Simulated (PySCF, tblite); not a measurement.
**C₅H₂NSSe−: geometry, infrared bands and NMR shifts**

Aim: predict the infrared bands and NMR shifts of C₅H₂NSSe− (`N#Cc1ccsc1[Se-]`).

Programs: tblite 0.8.0 and PySCF 2.14.0, with density-fitted response routines of our own. Each step states its level of theory. These are calculated values for one molecule in the gas phase, unless marked as measured. Atoms are numbered from 0 throughout.

## (1) Starting geometry

10 atoms, charge -1, multiplicity 1; geometry from: force field or distance geometry start.

Bonds of the start (Å): N0–C1 1.15, C1–C2 1.48, C2–C3 1.33, C3–C4 1.36, C4–S5 1.82, S5–C6 1.88, C6–Se7 2.09, C6–C2 1.37, C3–H8 1.13, C4–H9 1.07.

## (2) Geometry optimisation with GFN2-xTB

The job: settings as JSON, then the geometry in Å.

```
{"job": {"kind": "relax", "xc": "GFN2-xTB", "basis": "xTB"}, "charge": -1, "multiplicity": 1}
N     -2.580900    -1.584800    -0.776700
C     -1.646400    -0.972000    -0.494800
C     -0.446300    -0.192500    -0.109400
C      0.785600    -0.693700    -0.106200
C      1.814400     0.110000     0.269100
S      1.121800     1.750500     0.630500
C     -0.607600     1.128300     0.232200
Se    -2.284300     2.374800     0.374200
H      0.998200    -1.768500    -0.368300
H      2.854300    -0.147500     0.327000
```

Started as:

```
$ OMP_NUM_THREADS=1 python probes_run.py task.json out
```

One launch serves the whole session: the jobs run in the order shown.

Log:

```text
step      E/eV     max force
  0    -577.92582    6.120
  1    -578.46093    2.707
  2    -578.62399    3.600
  3    -578.85813    1.866
  4    -578.96602    0.686
  5    -579.01243    0.477
  6    -579.03589    0.410
  7    -579.04724    0.294
  8    -579.05289    0.163
  9    -579.05507    0.179
 10    -579.05723    0.133
 11    -579.05924    0.120
 12    -579.06075    0.089
 13    -579.06152    0.062
 14    -579.06192    0.059
 15    -579.06214    0.044
 16    -579.06230    0.043
 17    -579.06245    0.046
 18    -579.06257    0.030
 19    -579.06265    0.027
 20    -579.06272    0.030
 21    -579.06280    0.042
 22    -579.06290    0.040
 23    -579.06298    0.025
 24    -579.06303    0.027
 25    -579.06306    0.026
 26    -579.06311    0.027
 27    -579.06316    0.022
 28    -579.06319    0.021
 29    -579.06321    0.017
 30    -579.06323    0.012
 31    -579.06324    0.011
 32    -579.06325    0.005
```

Hardware: 1 thread of Arm Neoverse V1, shared host.

The steps of the relaxation:

```tsv
step	energy from step 0 (eV)	largest force (eV/Å)
0	0.0000	6.1195
1	-0.5351	2.7067
2	-0.6982	3.5995
3	-0.9323	1.8662
4	-1.0402	0.6862
5	-1.0866	0.4771
6	-1.1101	0.4102
7	-1.1214	0.2937
8	-1.1271	0.1631
9	-1.1292	0.1789
10	-1.1314	0.1332
11	-1.1334	0.1196
12	-1.1349	0.0891
13	-1.1357	0.0623
14	-1.1361	0.0592
15	-1.1363	0.0437
16	-1.1365	0.0433
17	-1.1366	0.0463
18	-1.1368	0.0303
19	-1.1368	0.0271
20	-1.1369	0.0297
21	-1.1370	0.0421
22	-1.1371	0.0396
23	-1.1372	0.0245
24	-1.1372	0.0266
25	-1.1372	0.0257
26	-1.1373	0.0270
27	-1.1373	0.0222
28	-1.1374	0.0213
29	-1.1374	0.0168
30	-1.1374	0.0124
31	-1.1374	0.0106
32	-1.1374	0.0049
```

Close pairs (by a distance rule), those that changed most:

```tsv
bond	before (Å)	after (Å)	change (Å)
C6–Se7	2.094	1.831	-0.263
S5–C6	1.881	1.751	-0.129
C2–C3	1.330	1.424	+0.094
C1–C2	1.482	1.396	-0.086
C4–S5	1.817	1.734	-0.083
C3–H8	1.127	1.078	-0.048
C2–C6	1.374	1.387	+0.013
C3–C4	1.358	1.350	-0.008
```

The next job starts from the end point, and lists it.

## (3) Infrared spectrum with GFN2-xTB

The job: settings as JSON, then the geometry in Å.

```
{"job": {"kind": "ir", "xc": "GFN2-xTB", "basis": "xTB"}, "charge": -1, "multiplicity": 1}
N     -2.521310    -1.632991    -0.787126
C     -1.653494    -0.940472    -0.480290
C     -0.538988    -0.180553    -0.122511
C      0.769469    -0.742527    -0.111928
C      1.722036     0.139467     0.259060
S      1.056749     1.700903     0.612513
C     -0.567456     1.155474     0.249303
Se    -2.000706     2.287888     0.381992
H      0.962530    -1.770021    -0.376029
H      2.780054    -0.012514     0.352488
```

Log:

```text
mode    cm-1     km/mol
  1     100.9      2.53
  2     106.1      2.38
  3     195.7      6.34
  4     214.4      3.40
  5     316.3      4.00
  6     415.3      0.41
  7     448.7      2.74
  8     469.6      0.71
  9     570.3      0.30
 10     574.1     13.51
 11     649.5      1.22
 12     704.4      4.83
 13     807.4      0.97
 14     820.2      2.22
 15     837.7    133.85
 16     975.1     25.58
 17    1088.3     16.58
 18    1189.9      5.63
 19    1346.0    110.91
 20    1422.0    225.98
 21    1531.2     23.05
 22    2337.6    493.44
 23    3089.6     56.30
 24    3137.4     39.88
```

Hardware: 1 thread of Arm Neoverse V1, shared host.

The strongest bands and the atoms that carry them (share of the mass-weighted mode):

```tsv
cm⁻¹	km/mol	atoms
838	133.8	C6 72 %, C4 10 %
975	25.6	C6 33 %, C3 25 %, H9 23 %
1346	110.9	C2 54 %, C3 24 %
1422	226.0	C2 54 %, C6 26 %, C4 10 %
1531	23.1	C3 50 %, C4 34 %
2338	493.4	C1 61 %, N0 38 %
3090	56.3	H8 91 %
3137	39.9	H9 90 %
```

## (4) NMR shieldings: PBE0/pcSseg-1

Settings changed since step 3:

```diff
@@ -1,2 +1,2 @@
-{"job": {"kind": "ir", "xc": "GFN2-xTB", "basis": "xTB"}, "charge": -1, "multiplicity": 1}
+{"job": {"kind": "nmr", "xc": "PBE0", "basis": "pcSseg-1"}, "charge": -1, "multiplicity": 1}
 N     -2.521310    -1.632991    -0.787126
```

Method: GIAO PBE0/pcSseg-1 NMR shielding, non-relativistic, gas phase.

Log:

```text
coarse grid: 49616 points
cycle   1  E = -3045.1948449412  dE =  4.361e-01  |g| = 7.420e-01  |ddm| = 3.896e+00
cycle   2  E = -3045.1149569495  dE =  7.989e-02  |g| = 7.932e-01  |ddm| = 1.769e+00
cycle   3  E = -3045.2195143741  dE = -1.046e-01  |g| = 4.683e-01  |ddm| = 1.342e+00
cycle   4  E = -3045.2651738807  dE = -4.566e-02  |g| = 8.300e-02  |ddm| = 4.503e-01
cycle   5  E = -3045.2667457350  dE = -1.572e-03  |g| = 4.116e-02  |ddm| = 1.557e-01
cycle   6  E = -3045.2671545065  dE = -4.088e-04  |g| = 8.817e-03  |ddm| = 4.881e-02
cycle   7  E = -3045.2671734102  dE = -1.890e-05  |g| = 2.593e-03  |ddm| = 1.146e-02
cycle   8  E = -3045.2671747571  dE = -1.347e-06  |g| = 9.173e-04  |ddm| = 3.881e-03
final grid: 102600 points
cycle   9  E = -3045.2672117636  dE =  5.166e-07  |g| = 1.671e-03  |ddm| = 3.271e-03
cycle  10  E = -3045.2672097082  dE =  2.055e-06  |g| = 3.223e-03  |ddm| = 5.615e-03
cycle  11  E = -3045.2672125124  dE = -2.804e-06  |g| = 2.239e-04  |ddm| = 3.691e-03
cycle  12  E = -3045.2672125248  dE = -1.236e-08  |g| = 5.773e-05  |ddm| = 2.985e-04
cycle  13  E = -3045.2672125255  dE = -7.508e-10  |g| = 1.139e-05  |ddm| = 5.900e-05
converged SCF energy = -3045.2672125255

GIAO shielding tensors (ppm)
atom      isotropic    diamagn.    paramagn.     s11        s22        s33       span
  0 N      -33.903     344.095    -377.998   -198.030   -109.036    205.355    403.385
  1 C       59.831     256.780    -196.949    -57.825    -47.541    284.860    342.685
  2 C       78.384     254.444    -176.060      2.762    107.923    124.467    121.705
  3 C       53.549     247.422    -193.873    -28.721     53.326    136.042    164.763
  4 C       72.711     258.565    -185.854      1.529     79.202    137.403    135.874
  5 S      241.769    1055.398    -813.629    -20.379    367.491    378.196    398.575
  6 C      -18.437     253.749    -272.187   -132.772    -23.583    101.043    233.816
  7 Se    1433.470    2997.063   -1563.593    857.713   1553.279   1889.418   1031.705
  8 H       25.332      31.160      -5.828     23.135     25.801     27.061      3.926
  9 H       26.412      31.407      -4.995     23.856     25.221     30.161      6.305
```

Run time: 35 s. Hardware: 1 thread of Arm Neoverse V1, shared host; peak memory 0.81 GiB.

The references, computed at this level on geometries of the same kind, shield at (ppm): 1H TMS 31.72, 13C TMS 186.9, 15N NH3 267.7, 77Se Me2Se 1758, 33S CS2 504. Their shielding less the atom's gives the shift. The references are single molecules in the gas phase, so shifts against H2O, NH3, PH3, H3PO4 or CFCl3 are not on the usual liquid scales and can be off by tens of ppm.

```tsv
atoms	environment	σ (ppm)	δ (ppm)
C6	substituted aromatic carbon next to the ring sulfur	-18.4	205.4
C3	aromatic CH	53.5	133.4
C1	nitrile carbon	59.8	127.1
C4	aromatic CH next to the ring sulfur	72.7	114.2
C2	substituted aromatic carbon	78.4	108.5
H8	hydrogen on an aromatic CH	25.33	6.38
H9	hydrogen on an aromatic CH next to the ring sulfur	26.41	5.30
N0	nitrile nitrogen	-33.9	301.6
S5	aromatic ring sulfur	242	262
Se7	selenium bonded to C	1433	325
```

The run also stored atomic charges by several schemes (e):

```tsv
atoms	Mulliken	IAO	Hirshfeld	ESP fit
N0	-0.33	-0.34	-0.30	-0.51
C1	0.15	0.16	0.05	0.16
C2	-0.13	-0.16	-0.07	0.44
C3	0.02	-0.17	-0.09	-0.51
C4	-0.31	-0.37	-0.14	-0.18
S5	0.23	0.26	0.02	-0.02
C6	-0.39	-0.23	-0.07	-0.29
Se7	-0.38	-0.45	-0.47	-0.47
```

Mayer bond orders: N0–C1 3.02, C1–C2 1.09, C2–C3 1.21, C3–C4 1.61, C4–S5 1.08, S5–C6 1.11, C6–Se7 1.34, C6–C2 1.29.

Ring of atoms C2, C3, C4, S5, C6: NICS(0) -9.3, NICS(1) -7.8, NICS(1)zz -15.1 ppm (means of both faces).

## (5) What came out

| quantity | value |
| --- | --- |
| strongest single infrared mode (GFN2-xTB) | 2338 cm⁻¹, 493 km/mol |
| zero-point energy (GFN2-xTB) | 33.4 kcal/mol |
| 13C shifts against TMS (PBE0/pcSseg-1) | 205.4, 133.4, 127.1, 114.2, 108.5 ppm |
| 1H shifts against TMS (PBE0/pcSseg-1) | 6.38, 5.30 ppm |
| 15N shifts against NH3 (PBE0/pcSseg-1) | 301.6 ppm |
| 33S shifts against CS2 (PBE0/pcSseg-1) | 262 ppm |
| 77Se shifts against Me2Se (PBE0/pcSseg-1) | 325 ppm |

**Reading.** Over 32 steps the energy fell by 1.137 eV; of the close pairs, C6–Se7 changed most, 2.094 to 1.831 Å. All 24 modes are real, so the xTB geometry is a minimum. The strongest single mode, at 2338 cm⁻¹, moves mainly C1 and N0. Unscaled tight-binding wavenumbers are off by several per cent, some by more. Its intensities can rank the bands wrongly. At PBE0/pcSseg-1: The largest span, 1032 ppm, is at Se7, where the paramagnetic term is -1564 ppm. NICS(1)zz of -15 ppm above the planar ring from C2 marks a diatropic (aromatic) ring current. Spin-orbit coupling is left out, which matters for shieldings and couplings at and beside the heavy atoms.
